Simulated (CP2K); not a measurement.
**C2HClFIn (SMILES C#[C][In]([F])[Cl]): PBE0/TZV2P-MOLOPT-PBE0-GTH (core potential)**

Aim: the energy change on altering one bond length of C2HClFIn at PBE0/TZV2P-MOLOPT-PBE0-GTH (core potential), from 2 runs. 

The calculation is run with CP2K 2026.2.

7 further runs of the same task are left out: 3 that didn't finish, 4 set aside as unsound or not needed.

### Step 1. The structure to begin with

C2HClFIn: 6 atoms, total charge 0, spin state singlet. As SMILES, `C#[C][In]([F])[Cl]`. Geometry: relaxed at PBE0-D4/def2-TZVP.

Bond lengths: C1–C2 1.206 Å, C2–In3 2.048 Å, In3–F4 1.933 Å, In3–Cl5 2.293 Å, C1–H6 1.067 Å. Angles: C1–C2–In3 179.4°, C2–In3–F4 120.7°, C2–In3–Cl5 127.6°, F4–In3–Cl5 111.7°, C2–C1–H6 179.8°.

### Step 2. A single-point energy at PBE0/TZV2P-MOLOPT-PBE0-GTH (core potential)

job.inp

```
&GLOBAL
 PROJECT job
 RUN_TYPE ENERGY
 PRINT_LEVEL MEDIUM
&END GLOBAL

&FORCE_EVAL
 METHOD QS
 &DFT
  BASIS_SET_FILE_NAME BASIS_MOLOPT_UZH
  BASIS_SET_FILE_NAME BASIS_ADMM_UZH
  POTENTIAL_FILE_NAME POTENTIAL_UZH
  &QS
   METHOD GPW
   EPS_DEFAULT 1.0E-10
  &END QS
  &MGRID
   CUTOFF 400
   REL_CUTOFF 50
   NGRIDS 4
  &END MGRID
  &POISSON
   PERIODIC NONE
   POISSON_SOLVER MULTIPOLE
  &END POISSON
  &SCF
   SCF_GUESS ATOMIC
   EPS_SCF 1.0E-06
   MAX_SCF 80
   ADDED_MOS 10
   &DIAGONALIZATION
    ALGORITHM STANDARD
   &END DIAGONALIZATION
   &MIXING
    METHOD DIRECT_P_MIXING
    ALPHA 0.4
   &END MIXING
  &END SCF
  &XC
   &XC_FUNCTIONAL
    &PBE
     SCALE_X 0.75
     SCALE_C 1.0
    &END PBE
   &END XC_FUNCTIONAL
   &HF
    FRACTION 0.25
    &SCREENING
     EPS_SCHWARZ 1.0E-09
    &END SCREENING
    &MEMORY
     MAX_MEMORY 1050
    &END MEMORY
   &END HF
  &END XC
  &AUXILIARY_DENSITY_MATRIX_METHOD
   ADMM_TYPE ADMMS
   EXCH_CORRECTION_FUNC PBEX
  &END AUXILIARY_DENSITY_MATRIX_METHOD
  &PRINT
   &MOMENTS
    PERIODIC F
    REFERENCE COM
    MAX_MOMENT 1
   &END MOMENTS
   &MO ON
    ENERGIES T
    OCCUPATION_NUMBERS T
    NDIGITS 6
    &EACH
     QS_SCF 0
    &END EACH
    ADD_LAST NUMERIC
   &END MO
   &HIRSHFELD OFF
   &END HIRSHFELD
  &END PRINT
 &END DFT
 &SUBSYS
  &CELL
   ABC 10.4 9.9 12.5
   PERIODIC NONE
  &END CELL
  &COORD
   C      1.088300     0.340300     1.700800
   C      0.438900     0.120100     0.708700
   In    -0.655800    -0.235700    -0.984700
   F     -1.773600    -1.806600    -1.123700
   Cl    -0.759200     1.049500    -2.880900
   H      1.661500     0.532400     2.579900
  &END COORD
  &TOPOLOGY
   &CENTER_COORDINATES
   &END CENTER_COORDINATES
  &END TOPOLOGY
  &KIND C
   BASIS_SET ORB TZV2P-MOLOPT-PBE0-GTH-q4
   BASIS_SET AUX_FIT admm-tzp-q4
   POTENTIAL GTH-PBE0-q4
  &END KIND
  &KIND In
   BASIS_SET ORB TZV2P-MOLOPT-PBE0-GTH-q13
   BASIS_SET AUX_FIT admm-tzp-q13
   POTENTIAL GTH-PBE0-q13
  &END KIND
  &KIND F
   BASIS_SET ORB TZV2P-MOLOPT-PBE0-GTH-q7
   BASIS_SET AUX_FIT admm-tzp-q7
   POTENTIAL GTH-PBE0-q7
  &END KIND
  &KIND Cl
   BASIS_SET ORB TZV2P-MOLOPT-PBE0-GTH-q7
   BASIS_SET AUX_FIT admm-tzp-q7
   POTENTIAL GTH-PBE0-q7
  &END KIND
  &KIND H
   BASIS_SET ORB TZV2P-MOLOPT-PBE0-GTH-q1
   BASIS_SET AUX_FIT admm-tzp-q1
   POTENTIAL GTH-PBE0-q1
  &END KIND
 &END SUBSYS
&END FORCE_EVAL
```

Run with:

```sh
OMP_NUM_THREADS=1 cp2k.psmp -i job.inp > job.out 2>&1
```

Log:

```text
CP2K| version string:                                       CP2K version 2026.2
[...]
 GLOBAL| Method name                                                        CP2K
[...]
 GLOBAL| Run type                                                         ENERGY
[...]
 DFT| Spin restricted Kohn-Sham (RKS) calculation                            RKS
 DFT| Multiplicity                                                             1
[...]
 DFT| Charge                                                                   0
[...]
 FUNCTIONAL| PBE:
 QS| Method:                                                                 GPW
[...]
 QS| Density cutoff [a.u.]:                                                200.0
[...]
 QS| Relative density cutoff [a.u.]:                                        25.0
[...]
                             - Atoms:                                          6
[...]
                             - Spherical basis functions:                    171
[...]
 Number of electrons:                                                         36
[...]
     1 P_Mix/Diag. 0.40E+00    5.6     2.70018511      -105.0166213482 -1.05E+02
[...]
    18 DIIS/Diag.  0.31E-06    2.7     0.00000032      -107.9393660476 -6.81E-12
  *** SCF run converged in    18 steps ***
[...]
  Overlap energy of the core charge distribution:               0.00001585017161
  Self energy of the core charge distribution:               -216.62328876857114
  Core Hamiltonian energy:                                     62.17161688944419
  Hartree energy:                                              64.95930905872953
  Exchange-correlation energy:                                -14.44548577065975
  Hartree-Fock Exchange energy:                                -4.00153330668366
  Total energy:                                              -107.93936604756922
[...]
                     Mulliken Population Analysis
 #  Atom  Element  Kind  Atomic population                           Net charge
       1     C        1          4.054230                             -0.054230
       2     C        1          4.219070                             -0.219070
       3     In       2         11.920220                              1.079780
       4     F        3          7.529033                             -0.529033
       5     Cl       4          7.380369                             -0.380369
       6     H        5          0.897078                              0.102922
 # Total charge                             36.000000                 -0.000000
[...]
  Dipole moment [Debye]
    X=  0.1970658E+01 Y=  0.1189805E+01 Z=  0.2356710E+01  Total=      3.2944207
 ENERGY| Total FORCE_EVAL ( QS ) energy [hartree]           -107.939366047569223
[...]
```

It took 53 s on 1 thread of Arm Neoverse V2, shared host; peak memory 1.2 GiB.

### Step 3. The distorted shape, same level

gas.inp

```
&GLOBAL
  PROJECT_NAME gas
  RUN_TYPE ENERGY
  PRINT_LEVEL MEDIUM
&END GLOBAL

&FORCE_EVAL
  METHOD Quickstep
  &DFT
    BASIS_SET_FILE_NAME BASIS_MOLOPT_UZH
    BASIS_SET_FILE_NAME BASIS_ADMM_UZH
    POTENTIAL_FILE_NAME POTENTIAL_UZH
    CHARGE 0
    MULTIPLICITY 1
    # Quickstep
    &QS
      METHOD GPW
      EPS_DEFAULT 1.0E-10
    &END QS
    # real-space grids
    &MGRID
      CUTOFF 400
      REL_CUTOFF 50
      NGRIDS 4
    &END MGRID
    &POISSON
      PERIODIC NONE
      POISSON_SOLVER MULTIPOLE
    &END POISSON
    &SCF
      SCF_GUESS ATOMIC
      EPS_SCF 1.0E-06
      MAX_SCF 30
      &OT ON
        MINIMIZER DIIS
        PRECONDITIONER FULL_ALL
      &END OT
      &OUTER_SCF
        EPS_SCF 1.0E-06
        MAX_SCF 5
      &END OUTER_SCF
    &END SCF
    # functional
    &XC
      &XC_FUNCTIONAL
        &PBE
          SCALE_X 0.75
          SCALE_C 1.0
        &END PBE
      &END XC_FUNCTIONAL
      # exact exchange
      &HF
        FRACTION 0.25
        &SCREENING
          EPS_SCHWARZ 1.0E-09
          SCREEN_ON_INITIAL_P F
        &END SCREENING
        &INTERACTION_POTENTIAL
          POTENTIAL_TYPE COULOMB
        &END INTERACTION_POTENTIAL
        &MEMORY
          MAX_MEMORY 1050
        &END MEMORY
      &END HF
    &END XC
    &AUXILIARY_DENSITY_MATRIX_METHOD
      ADMM_TYPE ADMMS
      EXCH_CORRECTION_FUNC PBEX
    &END AUXILIARY_DENSITY_MATRIX_METHOD
    &PRINT
      &MOMENTS
        PERIODIC F
        REFERENCE COM
        MAX_MOMENT 1
      &END MOMENTS
      &MO_CUBES
        NLUMO 3
        NHOMO -1
        WRITE_CUBE F
      &END MO_CUBES
      &HIRSHFELD OFF
      &END HIRSHFELD
    &END PRINT
  &END DFT
  &SUBSYS
    # vacuum box
    &CELL
      ABC [angstrom] 10.4 10.2 13
      PERIODIC NONE
    &END CELL
    &COORD
      C      1.119318    -0.045235     2.269623
      C      0.469918    -0.265435     1.277523
      In    -0.624782    -0.621235    -0.415877
      F     -1.742582    -2.192135    -0.554877
      Cl    -0.759200     1.049500    -2.880900
      H      1.692518     0.146865     3.148723
    &END COORD
    &TOPOLOGY
      &CENTER_COORDINATES
      &END CENTER_COORDINATES
    &END TOPOLOGY
    &KIND C
      BASIS_SET ORB TZV2P-MOLOPT-PBE0-GTH-q4
      BASIS_SET AUX_FIT admm-tzp-q4
      POTENTIAL GTH-PBE0-q4
    &END KIND
    &KIND In
      BASIS_SET ORB TZV2P-MOLOPT-PBE0-GTH-q13
      BASIS_SET AUX_FIT admm-tzp-q13
      POTENTIAL GTH-PBE0-q13
    &END KIND
    &KIND F
      BASIS_SET ORB TZV2P-MOLOPT-PBE0-GTH-q7
      BASIS_SET AUX_FIT admm-tzp-q7
      POTENTIAL GTH-PBE0-q7
    &END KIND
    &KIND Cl
      BASIS_SET ORB TZV2P-MOLOPT-PBE0-GTH-q7
      BASIS_SET AUX_FIT admm-tzp-q7
      POTENTIAL GTH-PBE0-q7
    &END KIND
    &KIND H
      BASIS_SET ORB TZV2P-MOLOPT-PBE0-GTH-q1
      BASIS_SET AUX_FIT admm-tzp-q1
      POTENTIAL GTH-PBE0-q1
    &END KIND
  &END SUBSYS
&END FORCE_EVAL
```

Run with:

```sh
OMP_NUM_THREADS=1 cp2k.psmp -i gas.inp > gas.out 2>&1
```

Log, shortened:

```text
CP2K| version string:                                       CP2K version 2026.2
[...]
 GLOBAL| Method name                                                        CP2K
[...]
 GLOBAL| Run type                                                         ENERGY
[...]
 DFT| Spin restricted Kohn-Sham (RKS) calculation                            RKS
 DFT| Multiplicity                                                             1
[...]
 DFT| Charge                                                                   0
[...]
 FUNCTIONAL| PBE:
 QS| Method:                                                                 GPW
[...]
 QS| Density cutoff [a.u.]:                                                200.0
[...]
 QS| Relative density cutoff [a.u.]:                                        25.0
[...]
                             - Atoms:                                          6
[...]
                             - Spherical basis functions:                    171
[...]
 Number of electrons:                                                         36
[...]
     1 OT DIIS     0.15E+00    5.7     0.11763650      -105.5717049969 -1.06E+02
[...]
    28 OT DIIS     0.15E+00    2.8     0.00000091      -107.8848916385 -3.42E-10
  *** SCF run converged in    28 steps ***
[...]
  Overlap energy of the core charge distribution:               0.00001584756192
  Self energy of the core charge distribution:               -216.62328876857114
  Core Hamiltonian energy:                                     61.96429806057626
  Hartree energy:                                              65.11940694227003
  Exchange-correlation energy:                                -14.37228355789592
  Hartree-Fock Exchange energy:                                -3.97304016239698
  Total energy:                                              -107.88489163845585
[...]
                     Mulliken Population Analysis
 #  Atom  Element  Kind  Atomic population                           Net charge
       1     C        1          4.031581                             -0.031581
       2     C        1          4.208454                             -0.208454
       3     In       2         11.920667                              1.079333
[...]
  Dipole moment [Debye]
    X=  0.2248232E+01 Y= -0.4329570E+00 Z=  0.5012645E+01  Total=      5.5107727
[...]
 HOMO - LUMO gap [eV] :    4.172329
 ENERGY| Total FORCE_EVAL ( QS ) energy [hartree]           -107.884891638455855
[...]
```

It took 86 s on 1 thread of Arm Neoverse V2, shared host; peak memory 1.2 GiB.

### Step 4. Results

Level: PBE0/TZV2P-MOLOPT-PBE0-GTH (core potential).

| quantity | value |
| --- | --- |
| first shape: total energy | -107.93937 Eh |
| first shape: dipole moment | 3.29 D |
| first shape: HOMO energy | -8.95 eV |
| first shape: LUMO energy | -2.00 eV |
| first shape: HOMO–LUMO gap | 6.95 eV |
| distorted shape: total energy | -107.88489 Eh |
| distorted shape: dipole moment | 5.51 D |
| distorted shape: HOMO energy | -8.12 eV |
| distorted shape: LUMO energy | -3.95 eV |
| distorted shape: HOMO–LUMO gap | 4.17 eV |
| energy change with the In3–Cl5 bond stretched from 2.293 to 2.981 Å | 1.482 eV |

What this shows: With the In3–Cl5 bond stretched from 2.293 to 2.981 Å the energy rises by 1.48 eV (34 kcal/mol).
